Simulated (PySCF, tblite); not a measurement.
**C6H8BrGeN: geometry, infrared bands and NMR shifts**

Wanted: the infrared bands and NMR shifts of C6H8BrGeN (`[CH3][GeH2][CH2]C1=C(C#N)[C@@H]1Br`), by calculation.

Programs: tblite 0.8.0 and PySCF 2.14.0, with density-fitted response routines of our own. Each step states its level of theory. These are calculated values for one molecule in the gas phase, unless marked as measured. Atoms are numbered from 0 throughout.

## (1) The molecule as given

17 atoms, charge 0, multiplicity 1; geometry from: force field or distance geometry start.

Bonds of the start (Å): C0–Ge1 1.93, Ge1–C2 1.95, C2–C3 1.50, C3–C4 1.44, C4–C5 1.43, C5–N6 1.16, C4–C7 1.39, C7–Br8 1.93, C7–C3 1.38, C0–H9 1.11, C0–H10 1.12, C0–H11 1.11, Ge1–H12 1.56, Ge1–H13 1.55, C2–H14 1.11, C2–H15 1.10, C7–H16 1.11.

## (2) Optimising the geometry with GFN2-xTB

What the job is given:

```
{"job": {"kind": "relax", "xc": "GFN2-xTB", "basis": "xTB"}, "charge": 0, "multiplicity": 1}
C     -2.269100    -0.171100     0.616900
Ge    -0.726600    -1.009300     1.410100
C      0.619600    -1.394600     0.056100
C      1.011400    -0.120800    -0.629600
C      1.520600     1.222400    -0.553100
C      2.007900     2.338800     0.193700
N      2.409400     3.242100     0.803300
C      1.183900     0.639500    -1.773900
Br    -0.486300     1.291900    -2.496100
H     -2.000700     0.832700     0.239300
H     -3.076700    -0.061500     1.380900
H     -2.652800    -0.798200    -0.217000
H     -0.118900    -0.063500     2.493800
H     -1.145500    -2.343300     2.089900
H      0.183200    -2.083100    -0.693500
H      1.497000    -1.851600     0.540700
H      2.036700     0.341600    -2.412500
```

Run with:

```
$ OMP_NUM_THREADS=1 python probes_run.py task.json out
```

One launch serves the whole session: the jobs run in the order shown.

The program printed:

```text
step      E/eV     max force
  0    -698.76506    5.056
  1    -699.48433    3.029
  2    -699.67063    3.239
  3    -699.79731    0.926
  4    -699.85989    0.845
  5    -699.89541    3.042
  6    -699.93604    1.804
  7    -699.96091    0.635
  8    -699.97413    0.217
  9    -699.98326    0.356
 10    -699.98673    0.221
 11    -699.98963    0.125
 12    -699.99187    0.141
 13    -699.99380    0.151
 14    -699.99549    0.125
 15    -699.99704    0.089
 16    -699.99823    0.090
 17    -699.99919    0.104
 18    -700.00016    0.081
 19    -700.00133    0.091
 20    -700.00269    0.122
 21    -700.00404    0.098
 22    -700.00514    0.076
 23    -700.00601    0.059
 24    -700.00689    0.093
 25    -700.00794    0.102
 26    -700.00913    0.096
 27    -700.01029    0.086
 28    -700.01137    0.103
 29    -700.01248    0.119
 30    -700.01366    0.102
 31    -700.01466    0.084
 32    -700.01528    0.055
 33    -700.01566    0.051
 34    -700.01604    0.056
 35    -700.01648    0.064
 36    -700.01692    0.045
 37    -700.01730    0.048
 38    -700.01766    0.046
 39    -700.01802    0.049
 40    -700.01832    0.043
 41    -700.01853    0.041
 42    -700.01871    0.038
 43    -700.01895    0.056
 44    -700.01931    0.077
 45    -700.01977    0.073
 46    -700.02022    0.048
 47    -700.02057    0.050
 48    -700.02088    0.047
 49    -700.02118    0.060
 50    -700.02149    0.047
 51    -700.02180    0.048
 52    -700.02210    0.045
 53    -700.02240    0.063
 54    -700.02267    0.065
 55    -700.02289    0.043
 56    -700.02307    0.039
 57    -700.02325    0.037
 58    -700.02343    0.041
 59    -700.02364    0.044
 60    -700.02391    0.051
 61    -700.02424    0.069
 62    -700.02458    0.060
 63    -700.02486    0.037
 64    -700.02507    0.049
 65    -700.02530    0.051
 66    -700.02557    0.055
 67    -700.02581    0.040
 68    -700.02599    0.033
 69    -700.02614    0.045
 70    -700.02636    0.047
 71    -700.02668    0.055
 72    -700.02701    0.043
 73    -700.02728    0.050
 74    -700.02753    0.044
 75    -700.02779    0.047
 76    -700.02805    0.039
 77    -700.02824    0.032
 78    -700.02838    0.036
 79    -700.02857    0.039
 80    -700.02890    0.066
 81    -700.02937    0.080
 82    -700.02987    0.061
 83    -700.03023    0.041
 84    -700.03047    0.036
 85    -700.03067    0.047
 86    -700.03093    0.044
 87    -700.03112    0.031
 88    -700.03122    0.026
 89    -700.03131    0.035
 90    -700.03142    0.034
 91    -700.03155    0.036
 92    -700.03166    0.022
 93    -700.03174    0.018
 94    -700.03181    0.038
 95    -700.03189    0.032
 96    -700.03201    0.035
 97    -700.03217    0.027
 98    -700.03232    0.023
 99    -700.03244    0.079
100    -700.03254    0.046
101    -700.03267    0.040
102    -700.03282    0.031
103    -700.03293    0.029
104    -700.03302    0.037
105    -700.03307    0.024
106    -700.03311    0.014
107    -700.03313    0.017
108    -700.03314    0.016
109    -700.03316    0.010
```

Along the way: (not every step is listed)

| step | energy from step 0 (eV) | largest force (eV/Å) |
| --- | --- | --- |
| 0 | 0.0000 | 5.0560 |
| 1 | -0.7193 | 3.0290 |
| 2 | -0.9056 | 3.2387 |
| 3 | -1.0323 | 0.9259 |
| 4 | -1.0948 | 0.8453 |
| 5 | -1.1304 | 3.0422 |
| 6 | -1.1710 | 1.8045 |
| 7 | -1.1959 | 0.6354 |
| 8 | -1.2091 | 0.2175 |
| 17 | -1.2341 | 0.1044 |
| 26 | -1.2441 | 0.0961 |
| 35 | -1.2514 | 0.0639 |
| 44 | -1.2543 | 0.0773 |
| 53 | -1.2573 | 0.0629 |
| 62 | -1.2595 | 0.0601 |
| 71 | -1.2616 | 0.0551 |
| 80 | -1.2638 | 0.0656 |
| 89 | -1.2663 | 0.0352 |
| 98 | -1.2673 | 0.0234 |
| 104 | -1.2680 | 0.0367 |
| 105 | -1.2680 | 0.0237 |
| 106 | -1.2681 | 0.0140 |
| 107 | -1.2681 | 0.0168 |
| 108 | -1.2681 | 0.0155 |
| 109 | -1.2681 | 0.0100 |

Close pairs (by a distance rule), those that changed most:

| bond | before (Å) | after (Å) | change (Å) |
| --- | --- | --- | --- |
| C3–C4 | 1.439 | 1.327 | -0.111 |
| C4–C7 | 1.394 | 1.491 | +0.097 |
| C3–C7 | 1.385 | 1.474 | +0.089 |
| Ge1–C2 | 1.948 | 2.028 | +0.080 |
| C2–C3 | 1.499 | 1.438 | -0.061 |
| Ge1–H12 | 1.561 | 1.504 | -0.058 |
| C4–C5 | 1.429 | 1.373 | -0.056 |
| Ge1–H13 | 1.555 | 1.508 | -0.047 |

The next job starts from the end point, and lists it.

## (3) Infrared spectrum with GFN2-xTB

What the job is given:

```
{"job": {"kind": "ir", "xc": "GFN2-xTB", "basis": "xTB"}, "charge": 0, "multiplicity": 1}
C     -2.400770    -0.238253     0.509990
Ge    -0.834606    -0.991105     1.422050
C      0.756523    -1.269588     0.196616
C      1.136310    -0.062087    -0.485940
C      1.679714     1.149065    -0.488343
C      2.349543     2.185773     0.113246
N      2.912011     3.059673     0.605465
C      1.027394     0.690955    -1.748534
Br    -0.713640     1.448581    -2.301195
H     -2.232946     0.806968     0.262984
H     -3.273564    -0.299721     1.155023
H     -2.615380    -0.774044    -0.411574
H     -0.364030    -0.113792     2.548729
H     -1.100175    -2.364049     1.986288
H      0.510578    -2.056464    -0.517909
H      1.568221    -1.607769     0.843532
H      1.587818     0.447886    -2.641479
```

The program printed:

```text
mode    cm-1     km/mol
  1      13.6      1.06
  2      44.2      1.15
  3      60.0      2.32
  4      82.5      4.52
  5     105.8      0.25
  6     149.5      3.17
  7     160.4      0.62
  8     199.0      0.47
  9     270.4      2.22
 10     326.5      8.73
 11     387.1     28.26
 12     400.7     13.06
 13     481.0      0.64
 14     532.6     19.69
 15     547.9      2.70
 16     566.1      2.62
 17     594.5     37.64
 18     603.8      9.58
 19     634.2    144.41
 20     698.9     18.49
 21     780.5    112.12
 22     796.8    266.26
 23     813.9     67.81
 24     822.6     31.50
 25     835.3    118.55
 26     958.1     12.01
 27    1074.4     27.24
 28    1112.4    144.90
 29    1177.4     65.13
 30    1214.2     65.00
 31    1283.2     54.83
 32    1324.7      3.37
 33    1416.6      3.86
 34    1439.5      9.20
 35    1444.2      6.75
 36    1878.8    220.30
 37    1938.7    324.03
 38    2011.3    437.16
 39    2337.7    338.45
 40    2950.0     11.29
 41    2962.6     13.49
 42    3013.2     11.41
 43    3016.7     12.32
 44    3019.6     18.74
 45    3019.9     18.50
```

The strongest bands and the atoms that carry them (share of the mass-weighted mode):

| cm⁻¹ | km/mol | atoms |
| --- | --- | --- |
| 634 | 144.4 | H13 62 %, C2 10 % |
| 797 | 266.3 | H10 25 %, H12 16 %, H13 10 % |
| 835 | 118.5 | H12 43 %, H13 37 % |
| 1112 | 144.9 | H15 51 %, H14 20 %, C2 17 % |
| 1879 | 220.3 | C3 47 %, C4 44 % |
| 1939 | 324.0 | H13 71 %, H12 27 % |
| 2011 | 437.2 | H12 71 %, H13 27 % |
| 2338 | 338.4 | C5 61 %, N6 38 % |

## (4) Shielding tensors: PBE0/pcSseg-1

The job, as its differences from that of step 3:

```diff
@@ -1,2 +1,2 @@
-{"job": {"kind": "ir", "xc": "GFN2-xTB", "basis": "xTB"}, "charge": 0, "multiplicity": 1}
+{"job": {"kind": "nmr", "xc": "PBE0", "basis": "pcSseg-1"}, "charge": 0, "multiplicity": 1}
 C     -2.400770    -0.238253     0.509990
```

Method: GIAO PBE0/pcSseg-1 NMR shielding, non-relativistic, gas phase.

The program printed:

```text
coarse grid: 70728 points
cycle   1  E = -4937.7297109940  dE = -6.104e-01  |g| = 1.170e+00  |ddm| = 4.238e+00
cycle   2  E = -4937.5623411826  dE =  1.674e-01  |g| = 1.299e+00  |ddm| = 1.789e+00
cycle   3  E = -4937.7661633456  dE = -2.038e-01  |g| = 5.814e-01  |ddm| = 1.510e+00
cycle   4  E = -4937.8362712918  dE = -7.011e-02  |g| = 1.475e-01  |ddm| = 5.429e-01
cycle   5  E = -4937.8398011434  dE = -3.530e-03  |g| = 2.492e-02  |ddm| = 1.329e-01
cycle   6  E = -4937.8398832899  dE = -8.215e-05  |g| = 1.034e-02  |ddm| = 2.569e-02
cycle   7  E = -4937.8399074094  dE = -2.412e-05  |g| = 3.343e-03  |ddm| = 1.498e-02
cycle   8  E = -4937.8399099538  dE = -2.544e-06  |g| = 9.621e-04  |ddm| = 4.296e-03
final grid: 147328 points
cycle   9  E = -4937.8398933206  dE =  3.697e-07  |g| = 1.625e-03  |ddm| = 3.178e-03
cycle  10  E = -4937.8398917530  dE =  1.568e-06  |g| = 3.057e-03  |ddm| = 4.423e-03
cycle  11  E = -4937.8398938950  dE = -2.142e-06  |g| = 4.615e-04  |ddm| = 2.988e-03
cycle  12  E = -4937.8398939405  dE = -4.558e-08  |g| = 5.448e-05  |ddm| = 3.972e-04
cycle  13  E = -4937.8398939412  dE = -6.867e-10  |g| = 9.670e-06  |ddm| = 6.113e-05
converged SCF energy = -4937.8398939412

GIAO shielding tensors (ppm)
atom      isotropic    diamagn.    paramagn.     s11        s22        s33       span
  0 C      189.778     250.225     -60.446    184.078    188.101    197.157     13.079
  1 Ge    1458.892    2754.532   -1295.640   1367.141   1468.698   1540.837    173.696
  2 C      169.554     250.596     -81.042    143.933    179.093    185.635     41.703
  3 C       32.943     250.429    -217.485   -106.921     35.349    170.402    277.323
  4 C       86.834     256.271    -169.437    -28.309    108.269    180.542    208.850
  5 C       72.136     260.788    -188.652    -44.957    -35.771    297.135    342.092
  6 N      -88.443     341.728    -430.172   -235.360   -214.994    185.023    420.383
  7 C      138.049     245.286    -107.237     92.552    102.639    218.957    126.405
  8 Br    2031.445    3124.014   -1092.569   1347.995   1759.853   2986.486   1638.491
  9 H       30.620      30.657      -0.037     24.771     29.217     37.873     13.102
 10 H       31.259      27.375       3.885     25.360     27.675     40.742     15.382
 11 H       31.088      29.879       1.209     26.475     28.935     37.854     11.379
 12 H       27.437      29.396      -1.959     20.992     22.527     38.791     17.799
 13 H       27.417      28.532      -1.115     20.663     21.954     39.634     18.971
 14 H       28.964      29.598      -0.634     24.314     27.258     35.319     11.005
 15 H       29.039      28.693       0.346     23.701     26.930     36.485     12.784
 16 H       27.340      30.406      -3.066     19.413     25.496     37.111     17.698
```

It took 1.9 min on 1 thread of Arm Neoverse N1, shared host; peak memory 1.2 GiB.

Shifts follow as δ = σ(reference) − σ, with reference shieldings (ppm) from runs at the same level and on the same kind of geometry: 1H TMS 31.72, 13C TMS 186.9, 15N NH3 267.7, 73Ge GeMe4 1331, 79Br HBr 2622. The references are single molecules in the gas phase, so shifts against H2O, NH3, PH3, H3PO4 or CFCl3 are not on the usual liquid scales and can be off by tens of ppm. Atoms listed in one row are averaged.

| atoms | environment | σ (ppm) | δ (ppm) |
| --- | --- | --- | --- |
| C3 | fully substituted alkene carbon | 32.9 | 154.0 |
| C5 | nitrile carbon | 72.1 | 114.8 |
| C4 | fully substituted alkene carbon | 86.8 | 100.1 |
| C7 | three-membered-ring carbon bearing a halogen | 138.0 | 48.9 |
| C2 | allylic sp3 CH2 bonded to Ge | 169.6 | 17.4 |
| C0 | methyl carbon bonded to Ge | 189.8 | -2.9 |
| H16 | hydrogen on a three-membered-ring carbon bearing a halogen | 27.34 | 4.38 |
| H13 | hydrogen on a germanium bonded to 2 C | 27.42 | 4.30 |
| H12 | hydrogen on a germanium bonded to 2 C | 27.44 | 4.28 |
| H14 | hydrogen on an allylic sp3 CH2 bonded to Ge | 28.96 | 2.75 |
| H15 | hydrogen on an allylic sp3 CH2 bonded to Ge | 29.04 | 2.68 |
| H9, H10, H11 | hydrogen on a methyl carbon bonded to Ge | 30.99 | 0.73 |
| Ge1 | germanium bonded to 2 C, 2 H | 1459 | -128 |
| N6 | nitrile nitrogen | -88.4 | 356.2 |
| Br8 | bromine bonded to C | 2031 | 591 |

The run also stored atomic charges by several schemes (e):

| atoms | Mulliken | IAO | Hirshfeld | ESP fit |
| --- | --- | --- | --- | --- |
| C0 | -0.54 | -0.67 | -0.20 | -0.51 |
| Ge1 | 0.37 | 0.67 | 0.37 | 0.55 |
| C2 | -0.43 | -0.52 | -0.13 | -0.47 |
| C3 | 0.09 | 0.10 | 0.04 | 0.18 |
| C4 | 0.04 | -0.07 | 0.00 | -0.12 |
| C5 | -0.02 | 0.14 | 0.08 | 0.43 |
| N6 | -0.23 | -0.22 | -0.20 | -0.44 |
| C7 | -0.09 | -0.15 | -0.03 | -0.20 |
| Br8 | -0.16 | -0.12 | -0.07 | -0.13 |

Mayer bond orders: C0–Ge1 1.03, Ge1–C2 0.86, C2–C3 1.13, C3–C4 1.39, C4–C5 1.10, C5–N6 2.96, C4–C7 0.90, C7–Br8 0.97, C7–C3 0.90.

Ring of atoms C3, C4, C7: NICS(0) -31.6, NICS(1) -7.8, NICS(1)zz -15.4 ppm (means of both faces; NICS(1) differs between them: -9.2 and -6.5).

The two faces differ (NICS(1)zz -19.1 and -11.6 ppm).

In rings of three or four atoms NICS is ruled by the nearby σ bonds, so it says little on aromaticity.

## (5) Outcome

| quantity | value |
| --- | --- |
| strongest single infrared mode (GFN2-xTB) | 2011 cm⁻¹, 437 km/mol |
| zero-point energy (GFN2-xTB) | 70.8 kcal/mol |
| 13C shifts against TMS (PBE0/pcSseg-1) | 154.0, 114.8, 100.1, 48.9, 17.4, -2.9 ppm |
| 1H shifts against TMS (PBE0/pcSseg-1, means over atoms taken as alike) | 4.38, 4.30, 4.28, 2.75, 2.68, 0.73 ppm |
| 73Ge shifts against GeMe4 (PBE0/pcSseg-1) | -128 ppm |
| 15N shifts against NH3 (PBE0/pcSseg-1) | 356.2 ppm |
| 79Br shifts against HBr (PBE0/pcSseg-1) | 591 ppm |

Relaxing lowered the energy by 1.268 eV in 109 steps; the close pair that moved most is C3–C4, from 1.439 to 1.327 Å. All 45 modes are real, so the xTB geometry is a minimum. The strongest single mode, at 2011 cm⁻¹, moves mainly H12. GFN2-xTB is a fitted tight-binding method: band positions and strengths are rough. Its intensities can rank the bands wrongly. C7 stands next to heavy halogen, whose spin-orbit shielding this run leaves out, so the computed shift lies too far downfield, most of all for carbon beside Br or I. The most deshielded hydrogen is H16 (hydrogen on a three-membered-ring carbon bearing a halogen), at 4.38 ppm: its carbon carries Br, hence the downfield position. At PBE0/pcSseg-1: Shielding is most anisotropic at Br8 (span 1638 ppm, paramagnetic term -1093 ppm). Spin-orbit coupling is left out, which matters for shieldings and couplings at and beside the heavy atoms.
